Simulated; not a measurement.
**Sc4Al: properties of a relaxed candidate**

Aim: for this structure of Sc4Al, see whether it has a gap, which orbitals make up the states near it and how charge is shared, tighten the relaxation, compute its phonons and see how the gap depends on the functional.

Method: DFT PBE, scalar-relativistic, plane waves, PAW, unless a step names another level.

1 further run of the same task is left out (set aside as unsound or not needed).

## 1. Starting point

The structure is tetragonal, space group I4/m (No. 87). Conventional cell: a = 7.069 Å, b = 7.069 Å, c = 4.473 Å, α = 90.00°, β = 90.00°, γ = 90.00°. Sc (site symmetry m) has 9 Sc at 3.09 to 3.21 Å and 3 Al at 3.11 to 3.18 Å as nearest neighbours. Al (site symmetry 4/m) has 12 Sc at 3.11 to 3.18 Å as nearest neighbours.

As a file:

```
Sc Al
1.0
    -3.53455    3.53455    2.23650
     3.53455   -3.53455    2.23650
     3.53455    3.53455   -2.23650
Sc Al
4 1
Cartesian
  -0.7666 2.1268 2.2365
  1.4077 2.7679 0.0000
  2.1268 0.7666 2.2365
  4.3012 1.4077 0.0000
  0.0000 0.0000 0.0000
```

It is the end of an earlier relaxation with the same method, from a generated guess; it is a trial structure. At a tolerance of 0.05 Å it has space group I4/m (No. 87); it has 22.35 Å³/atom, an uncorrected energy of -0.13 eV/atom over the elements.

## 2. Electronic structure at the relaxed geometry

input.yaml reads:

```yaml
crystal:
  lattice:
    - [-3.534551, 3.534551, 2.236502]
    - [3.534551, -3.534551, 2.236502]
    - [3.534551, 3.534551, -2.236502]
  atoms:
    - { symbol: Sc, position: [0.800859, 0.391554, 0.192413] }
    - { symbol: Sc, position: [0.391554, 0.199141, 0.590695] }
    - { symbol: Sc, position: [0.608446, 0.800859, 0.409305] }
    - { symbol: Sc, position: [0.199141, 0.608446, 0.807587] }
    - { symbol: Al, position: [0.0, 0.0, 0.0] }
basis:
  ecutwfc: 420
kpoints:
  mp_grid: { grid: [10, 10, 10] }
  band_path:
    path:
      - [[0.0, 0.0, 0.0], [-0.5, 0.5, 0.0], [-0.5, 0.5, 0.5], [0.0, 0.0, 0.0], [-0.35009447, -0.35009447, 0.35009447]]
      - [[-0.64990553, 0.35009447, 0.64990553], [-0.5, 0.5, 0.5]]
      - [[-0.5, 0.5, 0.0], [-0.75, 0.25, 0.25], [-0.5, 0.0, 0.5], [0.0, 0.0, 0.0]]
    npoints: 14
hamiltonian:
  xc: pbe
scf:
  occupations: { method: gaussian, width: 0.1 }
  n_extra_bands: 12
output:
  forces: true
  stress: true
  eigenvalues: true
  populations: true
  dos: { projected: true, de: 0.02, nscf_kmesh: { grid: [12, 12, 12] } }
  bader: true
  write_density: true
  write_potential: true
  elf: true
  volumetric_format: npy
```

On the command line:

```console
$ dft run input.yaml --threads 1 --pin off --max-ram 3072MiB --backend cpu --events-out ev --progress --plain --runs-dir out
```

The log of the run:

```text
Warning: RAYON_NUM_THREADS=1 ignored (pool sized by the plan → 1); use --threads N
scf.n_extra_bands = 12 over 24 filled bands (N_el = 47.0): the run solves 36 bands
Engine: dft, x86_64-unknown-linux-gnu
Pseudopotentials: kind: paw
Pseudopotential: Sc, paw, valence charge 11, recommended cutoff 420 eV (normal), Sc.paw
Pseudopotential: Al, paw, valence charge 3, recommended cutoff 420 eV (normal), Al.paw
Functional definition: PBE
  parameter kappa = 0.804
  parameter beta = 0.06672455060314922
  exchange = pbe_x(kappa = kappa, mu = beta*pi^2/3)
  correlation = pbe_c(beta = beta)
Crystal: 5 atoms, lattice volume = 111.763 Å³
Basis set: ecut = 420 eV, 2163 PW (Γ), exchange–correlation on 80×80×80 points (8 copies of the dense FFT grid, shifted against one another)
Bands: 36, of which v1, the nominal top of the filled ones, is band 24 counted from 1 (23 counted from 0)
Symmetry: 8 space group operations
Space group: I4/m (ITA 87), of the structure as read, at distance tolerance 4.8e-5 Å
k-points: 144 of 1000
Non-local potential: Sc, projectors of the file, l = 0: 3, l = 1: 2, l = 2: 3, l = 3: 1
Non-local potential: Al, projectors of the file, l = 0: 2, l = 1: 2, l = 2: 1
PAW form: soft (Blöchl's): semilocal exchange-correlation on the pseudo side does not see the compensation charge
PAW one-centre angular grid: Sc, 590 points (default); XC on 64 Gauss nodes
PAW one-centre angular grid: Al, 110 points (default); XC on 64 Gauss nodes
Initial density: superposition of atomic densities (neutral atoms: chi_scale 0, normalization atom), corrected by the library's trained network
Initial wavefunctions: pseudopotential atomic-orbital guess
Functional: x = pbe(κ = 0.804, μ = 0.2195149727645171), c = pbe(β = 0.06672455060314922)
SCF iter   1: F=—  HF=-9081.438009 eV  |F-HF|=—  |Δ(HF+E_count)|=         —  Δρ=3.09e-3  dr2=1.30e-2  ethr=1.77e-3  ⟨swp⟩=4.8  Hψ=21371  notcnv=0
preconditioner: auto → Kerker (q_TF=auto, 2.362 Å⁻¹)  [metal: Δε(μ)=0.007 eV  Ē_g=3.659 eV  σ=0.100 eV  W_gap=0.04  n_scr=16 (ndim 8)  ℏωp=13.6 eV  f_vac=0.000  D(μ)=8.01/eV (n_scr^D=90)]
SCF iter   2: F=—  HF=-9081.435114 eV  |F-HF|=—  |Δ(HF+E_count)|=   2.90e-3  Δρ=1.65e-3  dr2=4.74e-3  ethr=2.76e-5  ⟨swp⟩=1.0  Hψ=6337  notcnv=0
SCF iter   3: F=—  HF=-9081.434263 eV  |F-HF|=—  |Δ(HF+E_count)|=   8.51e-4  Δρ=2.70e-4  dr2=1.67e-4  ethr=1.01e-5  ⟨swp⟩=2.0  Hψ=5470  notcnv=0
SCF iter   4: F=—  HF=-9081.434225 eV  |F-HF|=—  |Δ(HF+E_count)|=   3.84e-5  Δρ=5.70e-5  dr2=5.43e-6  ethr=3.56e-7  ⟨swp⟩=2.0  Hψ=5427  notcnv=0
SCF iter   5: F=—  HF=-9081.434207 eV  |F-HF|=—  |Δ(HF+E_count)|=   1.77e-5  Δρ=1.57e-5  dr2=3.18e-7  ethr=1.15e-8  ⟨swp⟩=2.0  Hψ=5506  notcnv=0
SCF iter   6: F=-9081.434207 eV  HF=-9081.434207 eV  |F-HF|=8.01e-9  |Δ(HF+E_count)|=   4.79e-8  Δρ=3.94e-6  dr2=2.14e-8  ethr=2.13e-10  ⟨swp⟩=9.8  Hψ=27606  notcnv=0
SCF 1 converged in 6 iterations: F = -9081.434207 eV  dr2 = 2.14e-8
NSCF: frozen V_eff on 115 k-points
NSCF: frozen V_eff on 242 k-points
SCF converged after 6 iterations
Free energy (F): -9081.434207 eV
Harris-Foulkes:  -9081.434207 eV  (|F-HF|=8.01e-9)
Internal energy: -9081.393815 eV  (E = F + TS)
E sigma→0 (E₀):  -9081.414011 eV
Entropy (-TS):   -0.040392 eV (-8.078 meV/atom)
Fermi energy:    9.293626 eV
--- Per-component energies (eV) ---
  E_band       = -653.847035
  E_kinetic    = 1066.230791
  E_local      = -3557.464974  (includes V_loc(G=0)·N_el)
  E_nonlocal   = 344.557655
  E_hartree    = 1253.436795
  E_xc         = -456.569412
  E_vxc        = -544.957695  (∫ρ·V_xc dr)
  E_paw        = -4290.066994  (= ΣΔE_a)
  E_vpaw       = -469.084320  (= ΣTr[D̂ρ^β])
  E_aug_tail   = 0.000038  (compensation charges beyond the density's cutoff)
  E_ewald      = -3441.517715
  E_smearing   = -0.040392  (= −TS)
  E_closure    = -0.000000  (closes the sum)
  Σ components = -9081.434207   (vs F -9081.434207, Δ=0.00e0)
--- Forces (eV/Å), atoms counted from 1 ---
  atom   1  Sc     0.00085107    -0.00139616    -0.00000000
  atom   2  Sc     0.00139616     0.00085107    -0.00000000
  atom   3  Sc    -0.00139616    -0.00085107    -0.00000000
  atom   4  Sc    -0.00085107     0.00139616    -0.00000000
  atom   5  Al    -0.00000000     0.00000000    -0.00000000
  max |Σ_I F_I| component: 1.91e-17 eV/Å
--- Stress (GPa, compression-positive) ---
       -0.004004      -0.000000       0.000000
        0.000000      -0.004004       0.000000
        0.000000       0.000000       0.015049
  P = ⅓ Tr σ = 0.0023 GPa (0.023 kbar)
--- Band table (eV; the first three rows and the last of 144) ---
  k-point 0: bands = ["-40.0178", "-39.9381", "-39.9263", "-39.9263", "-18.7966", "-18.7262", "-18.6984", "-18.6984", "-18.6649", "-18.6649", "-18.6468", "-18.5689", "-18.4997", "-18.4427", "-18.4126", "-18.4126", "2.8066", "7.6677", "7.6677", "7.7288", "8.3290", "8.8962", "9.2499", "9.2499", "9.3471", "9.8842", "9.8842", "10.3677", "10.5264", "11.7069", "11.7069", "12.0913", "12.0913", "12.2898", "12.3963", "12.5579"]
  k-point 1: bands = ["-40.0162", "-39.9408", "-39.9262", "-39.9254", "-18.7936", "-18.7333", "-18.7126", "-18.6985", "-18.6680", "-18.6531", "-18.6300", "-18.5646", "-18.5015", "-18.4449", "-18.4206", "-18.4121", "2.8672", "7.1718", "7.6778", "8.1108", "8.3600", "8.7222", "9.2795", "9.3061", "9.3816", "9.8751", "9.9544", "10.3654", "10.5693", "11.6346", "11.7045", "11.9957", "12.0602", "12.2701", "12.4596", "12.5981"]
  k-point 2: bands = ["-40.0115", "-39.9472", "-39.9259", "-39.9239", "-18.7906", "-18.7390", "-18.7353", "-18.6989", "-18.6726", "-18.6299", "-18.6000", "-18.5549", "-18.5065", "-18.4517", "-18.4430", "-18.4110", "3.0431", "6.5904", "7.7056", "8.2536", "8.4484", "8.5868", "9.2234", "9.3839", "9.4723", "9.8558", "10.1040", "10.3852", "10.6926", "11.4653", "11.6997", "11.8922", "11.9627", "12.1543", "12.6082", "12.6836"]
  k-point 143: bands = ["-39.9657", "-39.9657", "-39.9526", "-39.9249", "-18.8407", "-18.7234", "-18.6978", "-18.6828", "-18.6828", "-18.5824", "-18.5308", "-18.5308", "-18.5012", "-18.5012", "-18.4943", "-18.4688", "4.3760", "6.2792", "6.2792", "7.2448", "7.9998", "8.9794", "9.0194", "9.3550", "10.1355", "10.1355", "10.3835", "10.3835", "10.3851", "10.8239", "11.5328", "12.0672", "12.0672", "12.2777", "12.3852", "12.5003"]
--- Löwdin populations: 5 sites ---
  site symbol       q [e]
     0     Sc     10.6746
     1     Sc     10.6746
     2     Sc     10.6746
     3     Sc     10.6746
     4     Al      3.9504
  spilling = 0.007470 (of n_electrons = 47.000000)
--- Bader charges: 5 sites ---
  site symbol  charge [e]  shift [e] shared [e]
     0     Sc      0.5363     0.0000     0.4963
     1     Sc      0.5363     0.0000     0.4964
     2     Sc      0.5363     0.0000     0.4963
     3     Sc      0.5363     0.0000     0.4964
     4     Al     -1.9854     0.0000    -1.9854
  maxima off the nuclei: 2, with 0.1597 electrons
  on the straight line to a nucleus their density falls by 2.9e-3 of itself; PAW files or a low cutoff
  can make one that falls by little (a run on other files and one at a higher cutoff tell): if they did, read the shared
  charge, to which what the maxima have on the atom's side is counted
  estimated error of the sums over rays = 7.9e-4 e
```

Wall time 2.5 min (1 thread of Intel Xeon Platinum 8259CL at 2.50GHz (Skylake/Cascade Lake), shared host); peak memory 0.91 GiB.

By site:

| atom | Löwdin electrons |
| --- | --- |
| Sc1 | 10.67 |
| Sc2 | 10.67 |
| Sc3 | 10.67 |
| Sc4 | 10.67 |
| Al5 | 3.95 |

The Löwdin counts miss 0.35 of the 47 electrons, which the atomic orbitals do not span, so they are no charges.

From bands.tsv, the levels nearest the Fermi level at the path's corners, in eV from the Fermi level:

```tsv
point	band 20	band 21	band 22	band 23	band 24	band 25	band 26	band 27
Γ	-1.56	-0.96	-0.40	-0.04	-0.04	0.05	0.59	0.59
X	-1.37	-0.48	-0.45	-0.36	-0.18	0.48	0.61	0.93
M	-2.05	-1.29	-0.31	-0.27	0.06	0.84	0.84	1.09
Γ	-1.56	-0.96	-0.40	-0.04	-0.04	0.05	0.59	0.59
Z	-2.37	-1.67	-0.36	-0.04	0.14	0.14	0.53	0.91
Z0	-2.37	-1.67	-0.36	-0.04	0.14	0.14	0.53	0.91
M	-2.05	-1.29	-0.31	-0.27	0.06	0.84	0.84	1.09
X	-1.37	-0.48	-0.45	-0.36	-0.18	0.48	0.61	0.93
P	-2.31	-0.53	-0.44	-0.44	0.24	0.56	0.56	0.69
N	-1.70	-1.03	-0.57	-0.16	0.11	0.34	0.44	0.96
Γ	-1.56	-0.96	-0.40	-0.04	-0.04	0.05	0.59	0.59
```

States per cell in windows of 1 eV, from dos.tsv and pdos.tsv (zero at the Fermi level):

```csv
from,to,total,Sc 4s,Sc 3d,Al 3p
-6,-5,1.22,0.50,0.11,0.03
-5,-4,0.60,0.11,0.12,0.01
-4,-3,1.05,0.47,0.16,0.31
-3,-2,2.05,0.60,0.60,0.66
-2,-1,3.54,0.66,1.82,0.93
-1,0,6.47,0.46,4.97,0.71
0,1,6.64,0.18,5.61,0.33
1,2,6.24,0.17,5.53,0.17
```

The solved bands begin to run out at 3.0 eV, so nothing above is shown.

Below -6 eV lie 32 or so more states.

The maps below are laid out on this run's own conventional cell (a, b, c = 7.069, 7.069, 4.473 Å).

Density in a lattice plane of the grid's cell (edges 7.07 and 7.07 Å, at 0.000 of the third edge), which holds Sc and Al.

Ten even steps from ' ' (0.06 e/Å³) to '@' (7.35 e/Å³):
```
                                                
                          ..::::..              
                        ..==##%%++..            
                        ..**@@@@##::            
                        ..==##%%++..            
      ..::--::            ..::::..              
      ==%%%%**::                                
    ..++@@@@%%--                                
      --**##++..                                
        ......                      ......      
                                  ..++##**--    
                                  --%%@@@@++..  
                                  ::**%%%%==    
                ..::::..            ::--::..    
              ..++%%##==..                      
              ::##@@@@**..                      
              ..++%%##==..                      
                ..::::..                        
                                                
                                                
```
Columns run along the first of these edges and rows up along the second, over one cell in 24 and 20 even steps from the bottom left corner. Atoms in the plane (fractional): Sc at (0.39, 0.20), Sc at (0.20, 0.61), Sc at (0.80, 0.39), Sc at (0.61, 0.80), Al at (0.00, 0.00).

ELF in the same plane.

Ten even steps from '0' (0.06) to '9' (0.74):
```
003898777653101000268730
357988889851158862037875
888766689731697697116899
875321247621881188115788
630011112421697797115787
301699840120158862148986
104965882011000101368986
206930792013210112344665
204988970024543210011124
310378610135553101687301
242111001234542007988940
256644321101231029703960
168986310100011028856940
368984126885102104899610
678751179779612421111003
888751188118812674212357
899861179679613798666788
357873026885115898888975
003786200010135677789830
410798632123332123689701
```
Columns run along the first of these edges and rows up along the second, over one cell in 24 and 20 even steps from the bottom left corner. Atoms in the plane (fractional): Sc at (0.39, 0.20), Sc at (0.20, 0.61), Sc at (0.80, 0.39), Sc at (0.61, 0.80), Al at (0.00, 0.00).

Both are smooth fields of the valence electrons: close to the nuclei they are not physical.

Maxima of ELF outside the ion cores: 0.73 between the atoms, 1.9 Å from Sc; 0.73 beside Al, off the lines to its neighbours, 1.2 Å from Al.

[end of part 1 of 3]
